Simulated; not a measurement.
# 64-atom supercell of zincblende CdTe, part 2 of 3

unnamed code, PAW. Earlier steps stand in the parts before.

## (3) Single point with HSE06

Input file in.yaml:

```yaml
crystal:
  lattice:
    - [13.006264, 0.000000, 0.000000]
    - [0.000000, 13.006264, 0.000000]
    - [0.000000, 0.000000, 13.006264]
  atoms:
    - { symbol: Cd, position: [0.000000, 0.000000, 0.000000] }
    - { symbol: Cd, position: [0.000000, 0.000000, 0.500000] }
    - { symbol: Cd, position: [0.000000, 0.500000, 0.000000] }
    - { symbol: Cd, position: [0.000000, 0.500000, 0.500000] }
    - { symbol: Cd, position: [0.500000, 0.000000, 0.000000] }
    - { symbol: Cd, position: [0.500000, 0.000000, 0.500000] }
    - { symbol: Cd, position: [0.500000, 0.500000, 0.000000] }
    - { symbol: Cd, position: [0.500000, 0.500000, 0.500000] }
    - { symbol: Cd, position: [0.250000, 0.250000, 0.000000] }
    - { symbol: Cd, position: [0.250000, 0.250000, 0.500000] }
    - { symbol: Cd, position: [0.250000, 0.750000, 0.000000] }
    - { symbol: Cd, position: [0.250000, 0.750000, 0.500000] }
    - { symbol: Cd, position: [0.750000, 0.250000, 0.000000] }
    - { symbol: Cd, position: [0.750000, 0.250000, 0.500000] }
    - { symbol: Cd, position: [0.750000, 0.750000, 0.000000] }
    - { symbol: Cd, position: [0.750000, 0.750000, 0.500000] }
    - { symbol: Cd, position: [0.250000, 0.000000, 0.250000] }
    - { symbol: Cd, position: [0.250000, 0.000000, 0.750000] }
    - { symbol: Cd, position: [0.250000, 0.500000, 0.250000] }
    - { symbol: Cd, position: [0.250000, 0.500000, 0.750000] }
    - { symbol: Cd, position: [0.750000, 0.000000, 0.250000] }
    - { symbol: Cd, position: [0.750000, 0.000000, 0.750000] }
    - { symbol: Cd, position: [0.750000, 0.500000, 0.250000] }
    - { symbol: Cd, position: [0.750000, 0.500000, 0.750000] }
    - { symbol: Cd, position: [0.000000, 0.250000, 0.250000] }
    - { symbol: Cd, position: [0.000000, 0.250000, 0.750000] }
    - { symbol: Cd, position: [0.000000, 0.750000, 0.250000] }
    - { symbol: Cd, position: [0.000000, 0.750000, 0.750000] }
    - { symbol: Cd, position: [0.500000, 0.250000, 0.250000] }
    - { symbol: Cd, position: [0.500000, 0.250000, 0.750000] }
    - { symbol: Cd, position: [0.500000, 0.750000, 0.250000] }
    - { symbol: Cd, position: [0.500000, 0.750000, 0.750000] }
    - { symbol: Te, position: [0.125000, 0.125000, 0.125000] }
    - { symbol: Te, position: [0.125000, 0.125000, 0.625000] }
    - { symbol: Te, position: [0.125000, 0.625000, 0.125000] }
    - { symbol: Te, position: [0.125000, 0.625000, 0.625000] }
    - { symbol: Te, position: [0.625000, 0.125000, 0.125000] }
    - { symbol: Te, position: [0.625000, 0.125000, 0.625000] }
    - { symbol: Te, position: [0.625000, 0.625000, 0.125000] }
    - { symbol: Te, position: [0.625000, 0.625000, 0.625000] }
    - { symbol: Te, position: [0.375000, 0.375000, 0.125000] }
    - { symbol: Te, position: [0.375000, 0.375000, 0.625000] }
    - { symbol: Te, position: [0.375000, 0.875000, 0.125000] }
    - { symbol: Te, position: [0.375000, 0.875000, 0.625000] }
    - { symbol: Te, position: [0.875000, 0.375000, 0.125000] }
    - { symbol: Te, position: [0.875000, 0.375000, 0.625000] }
    - { symbol: Te, position: [0.875000, 0.875000, 0.125000] }
    - { symbol: Te, position: [0.875000, 0.875000, 0.625000] }
    - { symbol: Te, position: [0.375000, 0.125000, 0.375000] }
    - { symbol: Te, position: [0.375000, 0.125000, 0.875000] }
    - { symbol: Te, position: [0.375000, 0.625000, 0.375000] }
    - { symbol: Te, position: [0.375000, 0.625000, 0.875000] }
    - { symbol: Te, position: [0.875000, 0.125000, 0.375000] }
    - { symbol: Te, position: [0.875000, 0.125000, 0.875000] }
    - { symbol: Te, position: [0.875000, 0.625000, 0.375000] }
    - { symbol: Te, position: [0.875000, 0.625000, 0.875000] }
    - { symbol: Te, position: [0.125000, 0.375000, 0.375000] }
    - { symbol: Te, position: [0.125000, 0.375000, 0.875000] }
    - { symbol: Te, position: [0.125000, 0.875000, 0.375000] }
    - { symbol: Te, position: [0.125000, 0.875000, 0.875000] }
    - { symbol: Te, position: [0.625000, 0.375000, 0.375000] }
    - { symbol: Te, position: [0.625000, 0.375000, 0.875000] }
    - { symbol: Te, position: [0.625000, 0.875000, 0.375000] }
    - { symbol: Te, position: [0.625000, 0.875000, 0.875000] }
kpoints:
  mp_grid: { grid: [1, 1, 1] }
hamiltonian:
  xc: hse06
scf:
  occupations: { method: fermi_dirac, width: 0.01 }
output:
  forces: true
  eigenvalues: true
  populations: true
  eigenstates: { kpoints: [[0, 0, 0]], e_range: [-6.0, 6.0], localisation: true }
```

Standard output:

```text
Pseudopotentials: kind: paw
Functional definition: HSE06
  parameter a = 0.25
  parameter omega = 0.11/bohr
  exchange = pbe_x - a*pbe_x_sr(omega) + a*exact_x_sr(omega)
  correlation = pbe_c
Crystal: 64 atoms, lattice volume = 2200.177 Å³
Basis set: ecut = 420 eV, 43003 PW (Γ), exchange–correlation on 180×180×180 points (8 copies of the dense FFT grid, shifted against one another)
Bands: 692, of which v1, the nominal top of the filled ones, is band 576 counted from 1 (575 counted from 0)
Symmetry: 768 space group operations
Space group: F-43m (ITA 216), of the structure as read, at distance tolerance 1.3e-4 Å
k-points: 1
Non-local potential: Cd, projectors of the file, l = 0: 3, l = 1: 2, l = 2: 2, l = 3: 1
Non-local potential: Te, projectors of the file, l = 0: 2, l = 1: 2, l = 2: 2, l = 3: 2
PAW form: soft (Blöchl's): semilocal exchange-correlation on the pseudo side does not see the compensation charge
PAW frozen core: Cd, regenerated for the run's functional, and the local potential with it (the file was generated under x = pbe(κ = 0.804, μ = 0.2195149727645171), c = pbe(β = 0.06672455060314922))
PAW frozen core: Te, regenerated for the run's functional, and the local potential with it (the file was generated under x = pbe(κ = 0.804, μ = 0.2195149727645171), c = pbe(β = 0.06672455060314922))
PAW one-centre angular grid: Cd, 590 points (default); XC on 64 Gauss nodes
PAW one-centre angular grid: Te, 590 points (default); XC on 64 Gauss nodes
Initial density: superposition of atomic densities (neutral atoms: chi_scale 0, normalization atom), corrected by the library's trained network
Initial wavefunctions: pseudopotential atomic-orbital guess
Functional: x = pbe(κ = 0.804, μ = 0.2195149727645171), c = pbe(β = 0.06672455060314922), warm-up for x = pbe(κ = 0.804, μ = 0.2195149727645171) + 0.25 (exact − pbe) at short range (hse, ω = 0.20786987370883472 Å⁻¹), c = pbe(β = 0.06672455060314922); HSE06 as pw.x's `hse` composes it (authors' and Libxc's form: `xc: wpbeh`)
SCF iter   1: F=—  HF=-487527.867768 eV  |F-HF|=—  |Δ(HF+E_count)|=         —  Δρ=8.49e-4  dr2=2.01e-2  ethr=1.77e-3  ⟨swp⟩=13.0  Hψ=3011  notcnv=0
preconditioner: auto → none  [insulator: Δε(μ)=0.720 eV  Ē_g=11.053 eV  σ=0.010 eV  W_gap=1.00  n_scr=514 (ndim 8)  ℏωp=19.0 eV  f_vac=0.192  D(μ)=0.00/eV (n_scr^D=0)]
iter 2 solved again at ethr=3.67e-8 eV; its pass at ethr=1.75e-6 eV (dr2=4.23e-4 eV) is discarded
SCF iter   2: F=—  HF=-487527.879320 eV  |F-HF|=—  |Δ(HF+E_count)|=   1.16e-2  Δρ=1.81e-4  dr2=4.23e-4  ethr=3.67e-8  ⟨swp⟩=20.0  Hψ=4041  notcnv=1
SCF iter   3: F=—  HF=-487527.881156 eV  |F-HF|=—  |Δ(HF+E_count)|=   1.84e-3  Δρ=8.09e-5  dr2=8.62e-5  ethr=3.67e-8  ⟨swp⟩=11.0  Hψ=1612  notcnv=0
SCF iter   4: F=-487527.881933 eV  HF=-487527.881908 eV  |F-HF|=2.44e-5  |Δ(HF+E_count)|=   7.52e-4  Δρ=2.36e-5  dr2=1.08e-5  ethr=7.48e-9  ⟨swp⟩=3.0  Hψ=1728  notcnv=0
SCF 1 stopped early in 4 iterations: F = -487527.881933 eV  dr2 = 1.08e-5
Initial density: handed on by an earlier stage of this run
Initial wavefunctions: those handed on with the density
Functional: x = pbe(κ = 0.804, μ = 0.2195149727645171) + 0.25 (exact − pbe) at short range (hse, ω = 0.20786987370883472 Å⁻¹), c = pbe(β = 0.06672455060314922); HSE06 as pw.x's `hse` composes it (authors' and Libxc's form: `xc: wpbeh`)
Exchange kernel: α = 0.2500, screened, ω = 0.2079 Å⁻¹, Wigner–Seitz truncation, v(0) = 1001.6886 eV·Å³, q-mesh 1×1×1, nearest image of the exchange supercell L = 13.01 Å, pair-density grid 64×64×64, without the augmentation charges, whose exchange is taken in its separable form (sized by the pseudopotential files, 90×90×90 at the most), smooth part of the exact exchange by density-matrix convoluti [...]
Frozen-core exchange: fock
SCF iter   1: F=—  HF=-487794.403704 eV  |F-HF|=—  |Δ(HF+E_count)|=         —  Δρ=5.60e-3  dr2=5.21e-1  ethr=9.33e-9  ⟨swp⟩=11.0  Hψ=4136  notcnv=0
preconditioner: auto → none  [insulator: Δε(μ)=1.562 eV  Ē_g=12.876 eV  σ=0.010 eV  W_gap=1.00  n_scr=514 (ndim 8)  ℏωp=19.0 eV  f_vac=0.192  D(μ)=0.00/eV (n_scr^D=0)]
SCF iter   2: F=—  HF=-487794.272020 eV  |F-HF|=—  |Δ(HF+E_count)|=   1.32e-1  Δρ=1.98e-3  dr2=5.88e-2  ethr=9.33e-9  ⟨swp⟩=6.0  Hψ=3056  notcnv=0
SCF iter   3: F=—  HF=-487794.508378 eV  |F-HF|=—  |Δ(HF+E_count)|=   2.36e-1  Δρ=1.45e-3  dr2=2.78e-2  ethr=9.33e-9  ⟨swp⟩=5.0  Hψ=3067  notcnv=0
SCF iter   4: F=—  HF=-487794.503906 eV  |F-HF|=—  |Δ(HF+E_count)|=   4.47e-3  Δρ=4.07e-4  dr2=2.29e-3  ethr=9.33e-9  ⟨swp⟩=5.0  Hψ=2137  notcnv=0
SCF iter   5: F=—  HF=-487794.508315 eV  |F-HF|=—  |Δ(HF+E_count)|=   4.41e-3  Δρ=1.44e-4  dr2=3.80e-4  ethr=9.33e-9  ⟨swp⟩=5.0  Hψ=2427  notcnv=0
SCF iter   6: F=-487794.508210 eV  HF=-487794.508213 eV  |F-HF|=2.78e-6  |Δ(HF+E_count)|=   1.02e-4  Δρ=1.72e-5  dr2=3.96e-5  ethr=9.33e-9  ⟨swp⟩=4.0  Hψ=1704  notcnv=0
SCF 2 stopped early in 6 iterations: F = -487794.508210 eV  dr2 = 3.96e-5
hybrid outer 1: dexx = +2.758e-1 eV, tail = 1.65e-3 eV
SCF iter   1: F=—  HF=-487794.506865 eV  |F-HF|=—  |Δ(HF+E_count)|=         —  Δρ=6.71e-5  dr2=9.44e-5  ethr=7.15e-7  ⟨swp⟩=3.0  Hψ=1434  notcnv=0
preconditioner: auto → none  [insulator: Δε(μ)=1.620 eV  Ē_g=12.820 eV  σ=0.010 eV  W_gap=1.00  n_scr=514 (ndim 8)  ℏωp=19.0 eV  f_vac=0.192  D(μ)=0.00/eV (n_scr^D=0)]
SCF iter   2: F=—  HF=-487794.506840 eV  |F-HF|=—  |Δ(HF+E_count)|=   2.42e-5  Δρ=1.80e-5  dr2=6.36e-6  ethr=6.69e-9  ⟨swp⟩=4.0  Hψ=1802  notcnv=0
SCF iter   3: F=—  HF=-487794.506848 eV  |F-HF|=—  |Δ(HF+E_count)|=   7.34e-6  Δρ=7.38e-6  dr2=9.12e-7  ethr=4.39e-10  ⟨swp⟩=5.0  Hψ=1660  notcnv=0
SCF iter   4: F=-487794.506847 eV  HF=-487794.506847 eV  |F-HF|=2.05e-8  |Δ(HF+E_count)|=   3.40e-7  Δρ=1.94e-6  dr2=3.83e-8  ethr=6.58e-11  ⟨swp⟩=6.0  Hψ=1615  notcnv=0
SCF 3 converged in 4 iterations: F = -487794.506847 eV  dr2 = 3.83e-8
  Residual-converged pass: ⟨swp⟩=3.0  Hψ=1293  notcnv=0  max |occ|·‖R‖ = 6.6e-6 eV (tolerance 6.7e-6 eV)  dr2=3.80e-8  dr2_onsite=1.68e-8  max |Δocc| = 0.0e0
[... from here the SCF cycle lines were not kept, up to the last twenty ...]
hybrid outer 2: dexx = +1.135e-5 eV, tail = 3.91e-7 eV, Δε = 3.82e-3 eV (about 1.08e-4 eV left of the loop's levels)
NSCF: frozen V_eff on 1 k-points
hybrid SCF converged: 2 outer / 10 inner (+4 warm-up), last move |dexx| = 1.14e-5 eV, tail = 3.91e-7 eV
Stability not checked: this state was not tested for a lower state beside it, because the functional holds exact exchange (a hybrid, or Hartree-Fock), whose exchange loop this test does not read (fock_operator; see scf.lower_state_search)
Free energy (F): -487794.506849 eV
Harris-Foulkes:  -487794.506849 eV  (|F-HF|=2.05e-8)
Internal energy: -487794.506849 eV  (E = F + TS)
E sigma→0 (E₀):  -487794.506849 eV
Fermi energy:    7.659123 eV
--- Per-component energies (eV) ---
  E_band       = -28266.077328
  E_kinetic    = 21964.012835
  E_local      = -174240.210907  (includes V_loc(G=0)·N_el)
  E_nonlocal   = -8868.898981
  E_hartree    = 87930.530554
  E_xc         = -7716.054484
  E_vxc        = -8293.331244  (∫ρ·V_xc dr)
  E_exx        = -4272.810496  (= α·E_x^exact, valence–valence)
  E_paw        = -277826.535632  (= ΣΔE_a)
  E_vpaw       = -26143.088601  (= ΣTr[D̂ρ^β])
  E_aug_tail   = -0.004799  (compensation charges beyond the density's cutoff)
  E_ewald      = -124739.488010
  E_core_change = -25.046869  (= ΣΔE_core)
  E_smearing   = -0.000000  (= −TS)
  E_closure    = -0.000059  (closes the sum)
  Σ components = -487794.506849   (vs F -487794.506849, Δ=0.00e0)
--- Forces (eV/Å), atoms counted from 1 ---
  atom   1  Cd     0.00000000    -0.00000000     0.00000000
  atom   2  Cd     0.00000000    -0.00000000     0.00000000
  atom   3  Cd     0.00000000     0.00000000     0.00000000
  atom   4  Cd     0.00000000     0.00000000     0.00000000
  atom   5  Cd     0.00000000    -0.00000000     0.00000000
  atom   6  Cd     0.00000000    -0.00000000    -0.00000000
  atom   7  Cd     0.00000000    -0.00000000    -0.00000000
  atom   8  Cd     0.00000000    -0.00000000    -0.00000000
  atom   9  Cd     0.00000000     0.00000000    -0.00000000
  atom  10  Cd     0.00000000     0.00000000     0.00000000
  atom  11  Cd     0.00000000     0.00000000     0.00000000
  atom  12  Cd     0.00000000     0.00000000     0.00000000
  atom  13  Cd     0.00000000    -0.00000000    -0.00000000
  atom  14  Cd     0.00000000    -0.00000000     0.00000000
  atom  15  Cd     0.00000000    -0.00000000    -0.00000000
  atom  16  Cd     0.00000000    -0.00000000    -0.00000000
  atom  17  Cd     0.00000000     0.00000000    -0.00000000
  atom  18  Cd     0.00000000     0.00000000    -0.00000000
  atom  19  Cd     0.00000000     0.00000000    -0.00000000
  atom  20  Cd     0.00000000     0.00000000     0.00000000
  atom  21  Cd     0.00000000    -0.00000000     0.00000000
  atom  22  Cd     0.00000000    -0.00000000     0.00000000
  atom  23  Cd     0.00000000    -0.00000000    -0.00000000
  atom  24  Cd     0.00000000    -0.00000000    -0.00000000
  atom  25  Cd     0.00000000    -0.00000000    -0.00000000
  atom  26  Cd     0.00000000    -0.00000000    -0.00000000
  atom  27  Cd    -0.00000000    -0.00000000    -0.00000000
  atom  28  Cd     0.00000000     0.00000000    -0.00000000
  atom  29  Cd     0.00000000    -0.00000000    -0.00000000
  atom  30  Cd     0.00000000    -0.00000000    -0.00000000
  atom  31  Cd     0.00000000     0.00000000     0.00000000
  atom  32  Cd     0.00000000    -0.00000000    -0.00000000
  atom  33  Te    -0.00000000     0.00000000     0.00000000
  atom  34  Te    -0.00000000    -0.00000000    -0.00000000
  atom  35  Te    -0.00000000     0.00000000    -0.00000000
  atom  36  Te    -0.00000000    -0.00000000    -0.00000000
  atom  37  Te    -0.00000000     0.00000000     0.00000000
  atom  38  Te    -0.00000000    -0.00000000     0.00000000
  atom  39  Te    -0.00000000     0.00000000    -0.00000000
  atom  40  Te     0.00000000     0.00000000     0.00000000
  atom  41  Te    -0.00000000     0.00000000    -0.00000000
  atom  42  Te    -0.00000000     0.00000000    -0.00000000
  atom  43  Te    -0.00000000     0.00000000     0.00000000
  atom  44  Te    -0.00000000    -0.00000000    -0.00000000
  atom  45  Te    -0.00000000     0.00000000    -0.00000000
  atom  46  Te    -0.00000000    -0.00000000    -0.00000000
  atom  47  Te    -0.00000000     0.00000000    -0.00000000
  atom  48  Te    -0.00000000    -0.00000000    -0.00000000
  atom  49  Te     0.00000000     0.00000000    -0.00000000
  atom  50  Te    -0.00000000     0.00000000     0.00000000
  atom  51  Te    -0.00000000    -0.00000000    -0.00000000
  atom  52  Te    -0.00000000     0.00000000    -0.00000000
  atom  53  Te    -0.00000000     0.00000000     0.00000000
  atom  54  Te    -0.00000000     0.00000000     0.00000000
  atom  55  Te    -0.00000000     0.00000000    -0.00000000
  atom  56  Te    -0.00000000     0.00000000    -0.00000000
  atom  57  Te    -0.00000000     0.00000000    -0.00000000
  atom  58  Te    -0.00000000     0.00000000    -0.00000000
  atom  59  Te    -0.00000000     0.00000000    -0.00000000
  atom  60  Te     0.00000000     0.00000000    -0.00000000
  atom  61  Te    -0.00000000     0.00000000    -0.00000000
  atom  62  Te     0.00000000     0.00000000    -0.00000000
  atom  63  Te    -0.00000000     0.00000000    -0.00000000
  atom  64  Te    -0.00000000    -0.00000000     0.00000000
  max |Σ_I F_I| component: 3.89e-22 eV/Å
--- Band table (eV) ---
  k-point 0: bands = [... 564 lower levels ..., "6.0010", "6.0313", "6.0313", "6.0313", "6.0313", "6.0313", "6.0313", "6.0313", "6.0313", "6.8439", "6.8439", "6.8439", "8.4633", "9.4901", "9.4901", "9.4901", "9.4901", "10.1474", "10.1474", "10.1474", "10.3067", "10.3067", "10.3067", "10.6345", ... 104 higher levels ...]
--- Löwdin populations: 64 sites ---
  site symbol       q [e]
     0     Cd     18.7972
     1     Cd     18.7972
     2     Cd     18.7972
     3     Cd     18.7972
     4     Cd     18.7972
     5     Cd     18.7972
     6     Cd     18.7972
     7     Cd     18.7972
     8     Cd     18.7972
     9     Cd     18.7972
    10     Cd     18.7972
    11     Cd     18.7972
    12     Cd     18.7972
    13     Cd     18.7972
    14     Cd     18.7972
    15     Cd     18.7972
    16     Cd     18.7972
    17     Cd     18.7972
    18     Cd     18.7972
    19     Cd     18.7972
    20     Cd     18.7972
    21     Cd     18.7972
    22     Cd     18.7972
    23     Cd     18.7972
    24     Cd     18.7972
    25     Cd     18.7972
    26     Cd     18.7972
    27     Cd     18.7972
    28     Cd     18.7972
    29     Cd     18.7972
    30     Cd     18.7972
    31     Cd     18.7972
    32     Te     16.9993
    33     Te     16.9993
    34     Te     16.9993
    35     Te     16.9993
    36     Te     16.9993
    37     Te     16.9993
    38     Te     16.9993
    39     Te     16.9993
    40     Te     16.9993
    41     Te     16.9993
    42     Te     16.9993
    43     Te     16.9993
    44     Te     16.9993
    45     Te     16.9993
    46     Te     16.9993
    47     Te     16.9993
    48     Te     16.9993
    49     Te     16.9993
    50     Te     16.9993
    51     Te     16.9993
    52     Te     16.9993
    53     Te     16.9993
    54     Te     16.9993
    55     Te     16.9993
    56     Te     16.9993
    57     Te     16.9993
    58     Te     16.9993
    59     Te     16.9993
    60     Te     16.9993
    61     Te     16.9993
    62     Te     16.9993
    63     Te     16.9993
  spilling = 0.005654 (of n_electrons = 1152.000000)
```

It took 95 s on 1 × data-centre GPU with 8 threads, shared host; peak host memory 8 GiB.

Spacing of the frontier levels at the Γ point alone: 1.62 eV (6.844 to 8.463 eV).

Frontier states and how far they spread:

```tsv
level (eV)	spin	filling	atoms sharing it	main element	its share	largest atom
0.00	both	2.00	46.2	Te	0.81	–
0.00	both	2.00	46.2	Te	0.81	–
0.00	both	2.00	46.2	Te	0.81	–
1.62	both	0.00	58.2	Cd	0.66	–
```

The forces are under 0.005 eV/Å at this level too; no stress was asked, so this says nothing of the cell.

[end of part 2 of 3]
